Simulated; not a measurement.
# TiAu: one candidate structure, part 2 of 2

Aim: relax TiAu from this start, CuPt (L1_1) type (R-3m, No. 166), and see where it ends.

DFT PBE, scalar-relativistic, plane waves, PAW.

## (4) Relaxing cell and atoms

input.yaml

```yaml
crystal:
  lattice:
    - [1.4856775096, 0.8577563101, 4.5732269312]
    - [-1.4856775096, 0.8577563101, 4.5732269312]
    - [0.0, -1.7155126202, 4.5732269312]
  atoms:
    - { symbol: Ti, position: [0.0, 0.0, 0.0] }
    - { symbol: Au, position: [0.5, 0.5, 0.5] }
basis:
  ecutwfc: 420
kpoints:
  mp_grid: { grid: [24, 24, 24] }
hamiltonian:
  xc: pbe
scf:
  occupations: { method: gaussian, width: 0.1 }
output:
  forces: true
  stress: true
  eigenvalues: true
relax:
  adjacent_minimum: "off"
  f_tol: 0.01
  max_steps: 80
  cell: { stress_tol: 0.05 }
```

Run with:

```
$ dft run input.yaml --threads 1 --pin off --max-ram 2560MiB --backend cpu --events-out ev --progress --plain --runs-dir out
```

The log of the run:

```text
Warning: RAYON_NUM_THREADS=1 ignored (pool sized by the plan → 1); use --threads N
basis.fft_grid_basis auto: the FFT boxes are laid along the combinations [[1, 0, -1], [0, 1, -1], [0, 0, 1]] of the cell's own vectors, 2.971, 2.971 and 4.884 Å long. The dense box has 20×20×36 points. Along the cell's own vectors, as sized, it would have 36×36×36, 3.24 times as many. Of the 12 symmetry operations that the crystal satisfies within crystal.symmetry.tolerance (time reversal apart; of a slab, those that keep its plane) the dense box along the cell's own vectors carries 12, and the one as laid loses 8 of those. basis.fft_grid_basis: typed keeps the cell's own vectors: state it where this run's energies or levels are differenced outside the engine with another run's, or held beside a run that keeps those vectors.
Engine: dft, aarch64-unknown-linux-gnu
Pseudopotentials: kind: paw
Pseudopotential: Ti, paw, valence charge 12, recommended cutoff 420 eV (normal), Ti.paw
Pseudopotential: Au, paw, valence charge 19, recommended cutoff 420 eV (normal), Au.paw
Functional definition: PBE
  parameter kappa = 0.804
  parameter beta = 0.06672455060314922
  exchange = pbe_x(kappa = kappa, mu = beta*pi^2/3)
  correlation = pbe_c(beta = beta)
Crystal: 2 atoms, lattice volume = 34.967 Å³
Basis set: ecut = 420 eV, 663 PW (Γ), FFT grids on a1−a3, a2−a3, a3, exchange–correlation on 40×40×72 points (8 copies of the dense FFT grid, shifted against one another)
Bands: 20, of which v1, the nominal top of the filled ones, is band 16 counted from 1 (15 counted from 0)
Symmetry: 12 space group operations
Space group: R-3m (ITA 166), of the structure as read, at distance tolerance 3.3e-5 Å
k-points: 1313 of 13824
Non-local potential: Ti, projectors of the file, l = 0: 3, l = 1: 2, l = 2: 3, l = 3: 1
Non-local potential: Au, projectors of the file, l = 0: 3, l = 1: 2, l = 2: 2, l = 3: 1
PAW form: soft (Blöchl's): semilocal exchange-correlation on the pseudo side does not see the compensation charge
PAW one-centre angular grid: Ti, 590 points (default); XC on 64 Gauss nodes
PAW one-centre angular grid: Au, 590 points (default); XC on 64 Gauss nodes
Initial density: superposition of atomic densities (neutral atoms: chi_scale 0, normalization atom), corrected by the library's trained network
Initial wavefunctions: pseudopotential atomic-orbital guess
Functional: x = pbe(κ = 0.804, μ = 0.2195149727645171), c = pbe(β = 0.06672455060314922)
SCF iter   1: F=—  HF=-15649.287638 eV  |F-HF|=—  |Δ(HF+E_count)|=         —  Δρ=4.79e-3  dr2=1.85e-2  ethr=1.77e-3  ⟨swp⟩=4.4  Hψ=98449  notcnv=0
preconditioner: auto → Kerker (q_TF=auto, 2.674 Å⁻¹)  [metal: Δε(μ)=0.000 eV  Ē_g=5.958 eV  σ=0.100 eV  W_gap=0.00  n_scr=14 (ndim 8)  ℏωp=24.3 eV  f_vac=0.000  D(μ)=4.23/eV (n_scr^D=60)]
SCF iter   2: F=—  HF=-15649.286779 eV  |F-HF|=—  |Δ(HF+E_count)|=   8.59e-4  Δρ=2.59e-3  dr2=6.50e-3  ethr=5.96e-5  ⟨swp⟩=1.0  Hψ=36764  notcnv=0
SCF iter   3: F=—  HF=-15649.286029 eV  |F-HF|=—  |Δ(HF+E_count)|=   7.50e-4  Δρ=4.85e-4  dr2=2.56e-4  ethr=2.10e-5  ⟨swp⟩=1.4  Hψ=26958  notcnv=0
SCF iter   4: F=—  HF=-15649.285989 eV  |F-HF|=—  |Δ(HF+E_count)|=   3.98e-5  Δρ=1.41e-4  dr2=6.27e-6  ethr=8.26e-7  ⟨swp⟩=2.2  Hψ=35248  notcnv=0
SCF iter   5: F=—  HF=-15649.285989 eV  |F-HF|=—  |Δ(HF+E_count)|=   3.14e-7  Δρ=3.12e-5  dr2=4.37e-7  ethr=2.02e-8  ⟨swp⟩=2.7  Hψ=44898  notcnv=0
SCF iter   6: F=-15649.285989 eV  HF=-15649.285989 eV  |F-HF|=9.03e-9  |Δ(HF+E_count)|=   6.52e-8  Δρ=8.13e-6  dr2=2.36e-8  ethr=3.23e-10  ⟨swp⟩=5.5  Hψ=100786  notcnv=0
SCF 1 converged in 6 iterations: F = -15649.285989 eV  dr2 = 2.36e-8
relax step   1: F+E_penalty+E_count = -15649.28598936 eV  Δ(F+E_penalty+E_count) = +0.000e0 eV  max|allowed force component| = 5.890e-29 eV/Å  Δτ_max = 0.0000 Å  P = +0.006 GPa  Ω = 34.967 Å³  (6 SCF iters, dr2 threshold 1.00e-7 eV, accepted)
Crystal: 2 atoms, lattice volume = 34.856 Å³
Basis set: ecut = 420 eV, 675 PW (Γ), FFT grids on a1−a3, a2−a3, a3, exchange–correlation on 40×40×72 points (8 copies of the dense FFT grid, shifted against one another)
Initial density: handed on by an earlier stage of this run
Initial wavefunctions: those handed on with the density
iter 1 solved again at ethr=1.83e-5 eV; its pass at ethr=3.10e-3 eV (dr2=5.69e-3 eV) is discarded
SCF iter   1: F=—  HF=-15649.291194 eV  |F-HF|=—  |Δ(HF+E_count)|=         —  Δρ=2.82e-3  dr2=5.25e-3  ethr=1.83e-5  ⟨swp⟩=1.0  Hψ=130760  notcnv=0
preconditioner: auto → Kerker (q_TF=auto, 2.676 Å⁻¹)  [metal: Δε(μ)=0.000 eV  Ē_g=5.884 eV  σ=0.100 eV  W_gap=0.00  n_scr=14 (ndim 8)  ℏωp=24.4 eV  f_vac=0.000  D(μ)=3.88/eV (n_scr^D=60)]
SCF iter   2: F=—  HF=-15649.290766 eV  |F-HF|=—  |Δ(HF+E_count)|=   4.28e-4  Δρ=1.58e-3  dr2=1.93e-3  ethr=1.70e-5  ⟨swp⟩=1.0  Hψ=26260  notcnv=0
SCF iter   3: F=—  HF=-15649.290483 eV  |F-HF|=—  |Δ(HF+E_count)|=   2.83e-4  Δρ=1.96e-4  dr2=4.31e-5  ethr=6.22e-6  ⟨swp⟩=1.3  Hψ=26801  notcnv=0
SCF iter   4: F=—  HF=-15649.290475 eV  |F-HF|=—  |Δ(HF+E_count)|=   7.38e-6  Δρ=7.88e-5  dr2=1.84e-6  ethr=1.39e-7  ⟨swp⟩=1.8  Hψ=29658  notcnv=0
iter 5 did not close the SCF: its close was put off for the readings that it lacked (scf_convergence_deferred on its scf_iter line)
SCF iter   5: F=-15649.290475 eV  HF=-15649.290475 eV  |F-HF|=5.95e-8  |Δ(HF+E_count)|=   2.83e-7  Δρ=1.58e-5  dr2=1.24e-7  ethr=5.92e-9  ⟨swp⟩=2.2  Hψ=38939  notcnv=0
SCF iter   6: F=-15649.290475 eV  HF=-15649.290475 eV  |F-HF|=6.51e-10  |Δ(HF+E_count)|=   3.85e-9  Δρ=3.40e-6  dr2=3.25e-9  ethr=4.00e-10  ⟨swp⟩=2.2  Hψ=92066  notcnv=0
SCF 2 converged in 6 iterations: F = -15649.290475 eV  dr2 = 3.25e-9
relax step   2: F+E_penalty+E_count = -15649.29047521 eV  Δ(F+E_penalty+E_count) = -4.486e-3 eV  max|allowed force component| = 6.626e-29 eV/Å  Δτ_max = 0.0000 Å  P = -0.155 GPa  Ω = 34.856 Å³  energy of the carried Pulay correction = +4.786e-6 eV  (6 SCF iters, dr2 threshold 2.00e-7 eV, accepted)
Crystal: 2 atoms, lattice volume = 34.330 Å³
Basis set: ecut = 420 eV, 669 PW (Γ), FFT grids on a1−a3, a2−a3, a3, exchange–correlation on 40×40×72 points (8 copies of the dense FFT grid, shifted against one another)
iter 1 solved again at ethr=2.05e-4 eV; its pass at ethr=3.10e-3 eV (dr2=6.37e-2 eV) is discarded
SCF iter   1: F=—  HF=-15649.297499 eV  |F-HF|=—  |Δ(HF+E_count)|=         —  Δρ=7.98e-3  dr2=6.04e-2  ethr=2.05e-4  ⟨swp⟩=1.0  Hψ=134519  notcnv=0
preconditioner: auto → Kerker (q_TF=auto, 2.682 Å⁻¹)  [metal: Δε(μ)=0.001 eV  Ē_g=5.908 eV  σ=0.100 eV  W_gap=0.01  n_scr=14 (ndim 8)  ℏωp=24.5 eV  f_vac=0.000  D(μ)=3.63/eV (n_scr^D=48)]
SCF iter   2: F=—  HF=-15649.292353 eV  |F-HF|=—  |Δ(HF+E_count)|=   5.15e-3  Δρ=4.18e-3  dr2=2.03e-2  ethr=1.95e-4  ⟨swp⟩=1.0  Hψ=26260  notcnv=0
SCF iter   3: F=—  HF=-15649.289443 eV  |F-HF|=—  |Δ(HF+E_count)|=   2.91e-3  Δρ=6.93e-4  dr2=6.95e-4  ethr=6.54e-5  ⟨swp⟩=1.1  Hψ=26419  notcnv=0
SCF iter   4: F=—  HF=-15649.289322 eV  |F-HF|=—  |Δ(HF+E_count)|=   1.21e-4  Δρ=2.22e-4  dr2=1.40e-5  ethr=2.24e-6  ⟨swp⟩=1.7  Hψ=28403  notcnv=0
SCF iter   5: F=—  HF=-15649.289325 eV  |F-HF|=—  |Δ(HF+E_count)|=   2.46e-6  Δρ=4.40e-5  dr2=8.96e-7  ethr=4.52e-8  ⟨swp⟩=2.1  Hψ=36966  notcnv=0
SCF iter   6: F=-15649.289325 eV  HF=-15649.289325 eV  |F-HF|=1.76e-8  |Δ(HF+E_count)|=   4.03e-9  Δρ=1.03e-5  dr2=3.25e-8  ethr=6.45e-10  ⟨swp⟩=5.1  Hψ=104832  notcnv=0
SCF 3 converged in 6 iterations: F = -15649.289325 eV  dr2 = 3.25e-8
relax step   3: F+E_penalty+E_count = -15649.28932457 eV  Δ(F+E_penalty+E_count) = +1.151e-3 eV  max|allowed force component| = 5.469e-29 eV/Å  Δτ_max = 0.0000 Å  P = +1.322 GPa  Ω = 34.330 Å³  energy of the carried Pulay correction = +1.044e-4 eV  (6 SCF iters, dr2 threshold 2.00e-7 eV, rejected (line search))
Crystal: 2 atoms, lattice volume = 34.855 Å³
iter 1 solved again at ethr=1.42e-4 eV; its pass at ethr=3.10e-3 eV (dr2=4.40e-2 eV) is discarded
SCF iter   1: F=—  HF=-15649.297901 eV  |F-HF|=—  |Δ(HF+E_count)|=         —  Δρ=6.70e-3  dr2=4.47e-2  ethr=1.42e-4  ⟨swp⟩=1.0  Hψ=130940  notcnv=0
preconditioner: auto → Kerker (q_TF=auto, 2.676 Å⁻¹)  [metal: Δε(μ)=0.002 eV  Ē_g=6.031 eV  σ=0.100 eV  W_gap=0.01  n_scr=14 (ndim 8)  ℏωp=24.4 eV  f_vac=0.000  D(μ)=3.77/eV (n_scr^D=48)]
SCF iter   2: F=—  HF=-15649.293691 eV  |F-HF|=—  |Δ(HF+E_count)|=   4.21e-3  Δρ=3.52e-3  dr2=1.51e-2  ethr=1.42e-4  ⟨swp⟩=1.0  Hψ=26260  notcnv=0
SCF iter   3: F=—  HF=-15649.291356 eV  |F-HF|=—  |Δ(HF+E_count)|=   2.33e-3  Δρ=5.87e-4  dr2=4.27e-4  ethr=4.89e-5  ⟨swp⟩=1.2  Hψ=26648  notcnv=0
SCF iter   4: F=—  HF=-15649.291279 eV  |F-HF|=—  |Δ(HF+E_count)|=   7.73e-5  Δρ=1.77e-4  dr2=1.17e-5  ethr=1.38e-6  ⟨swp⟩=2.0  Hψ=31440  notcnv=0
SCF iter   5: F=—  HF=-15649.291277 eV  |F-HF|=—  |Δ(HF+E_count)|=   1.42e-6  Δρ=4.56e-5  dr2=1.24e-6  ethr=3.79e-8  ⟨swp⟩=2.1  Hψ=37188  notcnv=0
SCF iter   6: F=—  HF=-15649.291277 eV  |F-HF|=—  |Δ(HF+E_count)|=   2.04e-7  Δρ=9.03e-6  dr2=3.66e-8  ethr=3.99e-9  ⟨swp⟩=2.4  Hψ=34906  notcnv=0
SCF iter   7: F=—  HF=-15649.291277 eV  |F-HF|=—  |Δ(HF+E_count)|=  2.35e-10  Δρ=2.45e-6  dr2=2.15e-9  ethr=1.18e-10  ⟨swp⟩=2.5  Hψ=44649  notcnv=0
SCF iter   8: F=—  HF=-15649.291277 eV  |F-HF|=—  |Δ(HF+E_count)|=  2.49e-10  Δρ=5.07e-7  dr2=7.32e-11  ethr=6.93e-12  ⟨swp⟩=2.1  Hψ=39765  notcnv=0
SCF iter   9: F=-15649.291277 eV  HF=-15649.291277 eV  |F-HF|=1.27e-11  |Δ(HF+E_count)|=  7.28e-12  Δρ=1.06e-7  dr2=2.51e-12  ethr=1.00e-12  ⟨swp⟩=5.6  Hψ=106957  notcnv=0
SCF 4 converged in 9 iterations: F = -15649.291277 eV  dr2 = 2.51e-12
relax step   4: F+E_penalty+E_count = -15649.29127743 eV  Δ(F+E_penalty+E_count) = -8.022e-4 eV  max|allowed force component| = 6.732e-29 eV/Å  Δτ_max = 0.0000 Å  P = -0.376 GPa  Ω = 34.855 Å³  energy of the carried Pulay correction = -5.297e-6 eV  (9 SCF iters, accepted)
Crystal: 2 atoms, lattice volume = 34.734 Å³
iter 1 solved again at ethr=7.94e-6 eV; its pass at ethr=3.10e-3 eV (dr2=2.46e-3 eV) is discarded
SCF iter   1: F=—  HF=-15649.291836 eV  |F-HF|=—  |Δ(HF+E_count)|=         —  Δρ=1.56e-3  dr2=2.40e-3  ethr=7.94e-6  ⟨swp⟩=2.6  Hψ=126981  notcnv=0
preconditioner: auto → Kerker (q_TF=auto, 2.677 Å⁻¹)  [metal: Δε(μ)=0.001 eV  Ē_g=5.920 eV  σ=0.100 eV  W_gap=0.00  n_scr=14 (ndim 8)  ℏωp=24.4 eV  f_vac=0.000  D(μ)=3.71/eV (n_scr^D=48)]
SCF iter   2: F=—  HF=-15649.291627 eV  |F-HF|=—  |Δ(HF+E_count)|=   2.08e-4  Δρ=8.10e-4  dr2=7.97e-4  ethr=7.74e-6  ⟨swp⟩=1.0  Hψ=26260  notcnv=0
SCF iter   3: F=—  HF=-15649.291506 eV  |F-HF|=—  |Δ(HF+E_count)|=   1.21e-4  Δρ=1.38e-4  dr2=2.66e-5  ethr=2.57e-6  ⟨swp⟩=1.1  Hψ=26457  notcnv=0
SCF iter   4: F=—  HF=-15649.291502 eV  |F-HF|=—  |Δ(HF+E_count)|=   4.68e-6  Δρ=4.34e-5  dr2=6.28e-7  ethr=8.60e-8  ⟨swp⟩=1.7  Hψ=30151  notcnv=0
iter 5 did not close the SCF: its close was put off for the readings that it lacked (scf_convergence_deferred on its scf_iter line)
SCF iter   5: F=-15649.291501 eV  HF=-15649.291501 eV  |F-HF|=3.38e-8  |Δ(HF+E_count)|=   1.14e-7  Δρ=1.00e-5  dr2=5.40e-8  ethr=2.03e-9  ⟨swp⟩=2.1  Hψ=37089  notcnv=0
SCF iter   6: F=-15649.291501 eV  HF=-15649.291501 eV  |F-HF|=3.20e-10  |Δ(HF+E_count)|=   2.52e-9  Δρ=1.74e-6  dr2=1.09e-9  ethr=1.74e-10  ⟨swp⟩=2.2  Hψ=84283  notcnv=0
SCF 5 converged in 6 iterations: F = -15649.291501 eV  dr2 = 1.09e-9
relax step   5: F+E_penalty+E_count = -15649.29150140 eV  Δ(F+E_penalty+E_count) = -2.240e-4 eV  max|allowed force component| = 8.415e-30 eV/Å  Δτ_max = 0.0000 Å  P = +0.001 GPa  Ω = 34.734 Å³  energy of the carried Pulay correction = +1.998e-5 eV  (6 SCF iters, dr2 threshold 2.00e-7 eV, accepted)
Initial wavefunctions: pseudopotential atomic-orbital guess (no wavefunctions were taken with the density)
iter 1 solved again at ethr=4.94e-9 eV; its pass at ethr=3.10e-3 eV (dr2=1.53e-6 eV) is discarded
SCF iter   1: F=—  HF=-15649.291415 eV  |F-HF|=—  |Δ(HF+E_count)|=         —  Δρ=2.39e-4  dr2=4.99e-7  ethr=4.94e-9  ⟨swp⟩=3.6  Hψ=186696  notcnv=0
preconditioner: auto → Kerker (q_TF=auto, 2.677 Å⁻¹)  [metal: Δε(μ)=0.000 eV  Ē_g=5.944 eV  σ=0.100 eV  W_gap=0.00  n_scr=14 (ndim 8)  ℏωp=24.4 eV  f_vac=0.000  D(μ)=3.71/eV (n_scr^D=48)]
SCF iter   2: F=—  HF=-15649.291459 eV  |F-HF|=—  |Δ(HF+E_count)|=   4.38e-5  Δρ=1.21e-4  dr2=1.28e-7  ethr=1.61e-9  ⟨swp⟩=1.0  Hψ=26260  notcnv=0
SCF iter   3: F=—  HF=-15649.291473 eV  |F-HF|=—  |Δ(HF+E_count)|=   1.40e-5  Δρ=1.54e-6  dr2=3.21e-10  ethr=4.14e-10  ⟨swp⟩=2.3  Hψ=35955  notcnv=0
SCF iter   4: F=—  HF=-15649.291473 eV  |F-HF|=—  |Δ(HF+E_count)|=  7.64e-10  Δρ=4.70e-7  dr2=4.47e-11  ethr=1.04e-12  ⟨swp⟩=2.2  Hψ=46836  notcnv=0
iter 5 did not close the SCF: its close was put off for the readings that it lacked (scf_convergence_deferred on its scf_iter line)
SCF iter   5: F=-15649.291473 eV  HF=-15649.291473 eV  |F-HF|=3.64e-12  |Δ(HF+E_count)|=  1.46e-11  Δρ=6.88e-8  dr2=2.36e-12  ethr=1.00e-12  ⟨swp⟩=1.0  Hψ=26260  notcnv=0
SCF iter   6: F=-15649.291473 eV  HF=-15649.291473 eV  |F-HF|=7.28e-12  |Δ(HF+E_count)|=  3.64e-12  Δρ=2.43e-8  dr2=2.30e-13  ethr=1.00e-12  ⟨swp⟩=3.7  Hψ=95085  notcnv=0
SCF 6 converged in 6 iterations: F = -15649.291473 eV  dr2 = 2.30e-13
relax step   6: F+E_penalty+E_count = -15649.29147325 eV  Δ(F+E_penalty+E_count) = +2.815e-5 eV  max|allowed force component| = 2.945e-29 eV/Å  Δτ_max = 0.0000 Å  P = +0.002 GPa  Ω = 34.734 Å³  stress off target by 1.56e-2 GPa  SCF on the basis re-selected at this cell (its energy is not comparable with the rows above)  (6 SCF iters)
basis re-selected at this cell: Δ(F+E_penalty+E_count) = +2.815e-5 eV, ΔP = +0.001 GPa vs the last step (what re-selecting the basis moved, of the pressure what is left beyond the Pulay correction that the steps carried, after the strain that the cell walked since its last selection, with what the two solves' SCF thresholds leave and, on support functions, any second-order correction that the steps lacked; it is no measure of the basis error at this ecutwfc). This SCF's stress stands 1.56e-2 GPa from its target on what of the cell is left free (relax.cell.stress_tol is 5.00e-2 GPa) and its largest allowed force component is 2.95e-29 eV/Å (relax.f_tol is 1.00e-2 eV/Å): within both
SCF converged after 6 iterations
Free energy (F): -15649.291473 eV
Harris-Foulkes:  -15649.291473 eV  (|F-HF|=7.28e-12)
Internal energy: -15649.272936 eV  (E = F + TS)
E sigma→0 (E₀):  -15649.282204 eV
Entropy (-TS):   -0.018538 eV (-9.269 meV/atom)
Fermi energy:    16.970976 eV
--- Per-component energies (eV) ---
  E_band       = -401.455027
  E_kinetic    = 875.730614
  E_local      = -2749.630251  (includes V_loc(G=0)·N_el)
  E_nonlocal   = 80.272958
  E_hartree    = 1160.295602
  E_xc         = -325.974117
  E_vxc        = -397.862856  (∫ρ·V_xc dr)
  E_paw        = -10752.943222  (= ΣΔE_a)
  E_vpaw       = -530.558262  (= ΣTr[D̂ρ^β])
  E_aug_tail   = 0.001553  (compensation charges beyond the density's cutoff)
  E_ewald      = -3937.026072
  E_smearing   = -0.018538  (= −TS)
  E_closure    = 0.000000  (closes the sum)
  Σ components = -15649.291473   (vs F -15649.291473, Δ=0.00e0)
--- Forces (eV/Å), atoms counted from 1 ---
  atom   1  Ti     0.00000000     0.00000000     0.00000000
  atom   2  Au     0.00000000    -0.00000000     0.00000000
  max |Σ_I F_I| component: 7.57e-29 eV/Å
--- Stress (GPa, compression-positive) ---
       -0.005273      -0.000000      -0.000000
       -0.000000      -0.005273      -0.000000
       -0.000000      -0.000000       0.015590
  P = ⅓ Tr σ = 0.0017 GPa (0.017 kbar)
--- Band table (eV; the first three rows and the last of 1313) ---
  k-point 0: bands = ["-89.0121", "-40.5073", "-40.3240", "-40.3240", "-40.0053", "-16.3534", "-15.9586", "-15.9586", "8.2673", "10.8498", "12.1990", "12.1990", "13.2783", "13.2783", "15.8469", "16.7436", "18.0519", "18.0519", "19.4519", "19.4519"]
  k-point 1: bands = ["-89.0120", "-40.5070", "-40.3265", "-40.3246", "-40.0040", "-16.3523", "-15.9668", "-15.9605", "8.3225", "10.8769", "12.1783", "12.2310", "13.2217", "13.2739", "15.8687", "16.7436", "18.0222", "18.0819", "19.4371", "19.5251"]
  k-point 2: bands = ["-89.0117", "-40.5063", "-40.3336", "-40.3264", "-40.0000", "-16.3491", "-15.9907", "-15.9659", "8.4861", "10.9559", "12.1205", "12.3255", "13.0656", "13.2610", "15.9311", "16.7361", "17.9372", "18.1712", "19.3937", "19.7391"]
  k-point 1312: bands = ["-89.0121", "-40.5215", "-40.3240", "-40.3240", "-39.9900", "-16.3639", "-15.9590", "-15.9590", "9.0106", "12.0360", "12.1928", "12.2536", "12.2536", "13.4364", "13.4364", "16.6423", "17.8165", "17.8165", "19.1225", "19.1225"]
--- Relaxed structure (5 steps of the walk, 4 accepted, 1 SCFs on fresh bases) ---
  F+E_penalty+E_count = -15649.29147325 eV   max|allowed force component| = 2.945e-29 eV/Å   (the final SCF, on the basis selected at the relaxed cell)
  cell:  # Å, volume = 34.7339 Å³
    - [1.4667125655700666, 0.8468068945556844, 4.660931549674723]
    - [-1.4667125655700666, 0.8468068945556844, 4.660931549674723]
    - [-1.6276729650798422e-34, -1.6936137891113687, 4.660931549674723]
  atoms:
    - { symbol: Ti, position: [-1.0524044617088453e-34, -9.426889398271278e-35, -1.3717652524540314e-34] }
    - { symbol: Au, position: [0.5, 0.5, 0.5] }
```

It took 4.4 min on 1 thread of Arm Neoverse V2, shared host; peak memory 1 GiB.

Step by step:

| step | E - E(step 1) (eV/cell) | largest force component (eV/Å) | pressure (GPa) | volume (Å³) |
| --- | --- | --- | --- | --- |
| 1 | 0.0000 | 0.0000 | 0.01 | 34.97 |
| 2 | -0.0045 | 0.0000 | -0.16 | 34.86 |
| 3 | -0.0033 | 0.0000 | 1.32 | 34.33 |
| 4 | -0.0053 | 0.0000 | -0.38 | 34.85 |
| 5 | -0.0055 | 0.0000 | 0.00 | 34.73 |
| 6 | -0.0055 | 0.0000 | 0.00 | 34.73 |

Step 1 is the start. Step 6 repeats the geometry before it on a plane-wave basis chosen anew for that cell, so its energy need not be comparable with the rows above. Step 3 was tried and not accepted.

Lengths and angles in the start's conventional setting:

|  | before | after | change |
| --- | --- | --- | --- |
| a (Å) | 2.971 | 2.933 | -1.3 % |
| b (Å) | 2.971 | 2.933 | -1.3 % |
| c (Å) | 13.720 | 13.983 | +1.9 % |
| volume (Å³/atom) | 17.48 | 17.37 | -0.7 % |
| shortest distance (Å) | 2.859 | 2.881 | +0.8 % |
| space group (0.01 Å) | R-3m | R-3m | same |

Forces and stress were held to the start's 12 operations: a distortion of lower symmetry was not tested.

## (5) Changing settings: mp_grid.grid [30, 30, 30]

input.yaml

```yaml
crystal:
  lattice:
    - [1.4667125656, 0.8468068946, 4.6609315497]
    - [-1.4667125656, 0.8468068946, 4.6609315497]
    - [0.0, -1.6936137891, 4.6609315497]
  atoms:
    - { symbol: Ti, position: [0.0, 0.0, 0.0] }
    - { symbol: Au, position: [0.5, 0.5, 0.5] }
basis:
  ecutwfc: 420
kpoints:
  mp_grid: { grid: [30, 30, 30] }
hamiltonian:
  xc: pbe
scf:
  occupations: { method: gaussian, width: 0.1 }
output:
  forces: true
  eigenvalues: true
  stress: true
```

Run with:

```
$ dft run input.yaml --threads 1 --pin off --max-ram 2560MiB --backend cpu --events-out ev --progress --plain --runs-dir out
```

The log of the run, shortened:

```text
Warning: RAYON_NUM_THREADS=1 ignored (pool sized by the plan → 1); use --threads N
[...]
Pseudopotentials: kind: paw
Pseudopotential: Ti, paw, valence charge 12, recommended cutoff 420 eV (normal), Ti.paw
Pseudopotential: Au, paw, valence charge 19, recommended cutoff 420 eV (normal), Au.paw
Functional definition: PBE
[...]
Crystal: 2 atoms, lattice volume = 34.734 Å³
Basis set: ecut = 420 eV, 669 PW (Γ), FFT grids on a1−a3, a2−a3, a3, exchange–correlation on 40×40×72 points (8 copies of the dense FFT grid, shifted against one another)
Bands: 20, of which v1, the nominal top of the filled ones, is band 16 counted from 1 (15 counted from 0)
Symmetry: 12 space group operations
Space group: R-3m (ITA 166), of the structure as read, at distance tolerance 3.3e-5 Å
k-points: 2496 of 27000
[...]
SCF iter   1: F=—  HF=-15649.295426 eV  |F-HF|=—  |Δ(HF+E_count)|=         —  Δρ=5.93e-3  dr2=2.85e-2  ethr=1.77e-3  ⟨swp⟩=4.5  Hψ=186960  notcnv=0
[...]
SCF iter   6: F=-15649.291534 eV  HF=-15649.291534 eV  |F-HF|=8.81e-9  |Δ(HF+E_count)|=   4.42e-8  Δρ=8.88e-6  dr2=2.88e-8  ethr=3.23e-10  ⟨swp⟩=5.5  Hψ=194319  notcnv=0
[...]
SCF converged after 6 iterations
Free energy (F): -15649.291534 eV
[...]
E sigma→0 (E₀):  -15649.282280 eV
Entropy (-TS):   -0.018507 eV (-9.253 meV/atom)
Fermi energy:    16.970591 eV
[...]
--- Forces (eV/Å), atoms counted from 1 ---
  atom   1  Ti    -0.00000000     0.00000000     0.00000000
  atom   2  Au     0.00000000     0.00000000    -0.00000000
[...]
--- Stress (GPa, compression-positive) ---
       -0.006399      -0.000000       0.000000
       -0.000000      -0.006399       0.000000
        0.000000       0.000000       0.014957
  P = ⅓ Tr σ = 0.0007 GPa (0.007 kbar)
--- Band table (eV; the first three rows and the last of 2496) ---
  k-point 0: bands = ["-89.0119", "-40.5070", "-40.3237", "-40.3237", "-40.0050", "-16.3527", "-15.9586", "-15.9586", "8.2675", "10.8498", "12.1994", "12.1994", "13.2786", "13.2786", "15.8470", "16.7437", "18.0517", "18.0517", "19.4522", "19.4522"]
[...]
```

Run time: 67 s. Hardware: 1 thread of Arm Neoverse V2, shared host; peak memory 1.5 GiB.

```
    run     ending  energy change  pressure (GPa)  gap (eV)  force (eV/Å)  cycles     time
 step 4  converged              0             0.0      0.00          0.00       -  4.4 min
variant  converged   0.0 meV/atom             0.0      0.00          0.00       6     67 s
```

Changing the k-point mesh hardly moves the energy: 0.0 meV/atom.

## (6) Results

The summary covers parts 1 to 2. Changes of volume or cell count from the first structure of part 1.

Formation energies count from the elements, computed with the same settings in runs not shown here.

```
                          quantity                                                                        value
               cell (conventional)  a = 2.933 Å, b = 2.933 Å, c = 13.983 Å, α = 90.00°, β = 90.00°, γ = 120.00°
                       space group                                                               R-3m (No. 166)
                            volume                                                                17.37 Å³/atom
                   gap on the mesh                                                                 none (metal)
formation energy from the elements                                                               -0.145 eV/atom
```

The space group stayed R-3m, and from the first guess the volume went from 16.60 to 17.37 Å³/atom. With -0.14 eV/atom it lies under the elements, which doesn't yet make it stable against other compounds of them. Spin-orbit coupling is left out for Au.
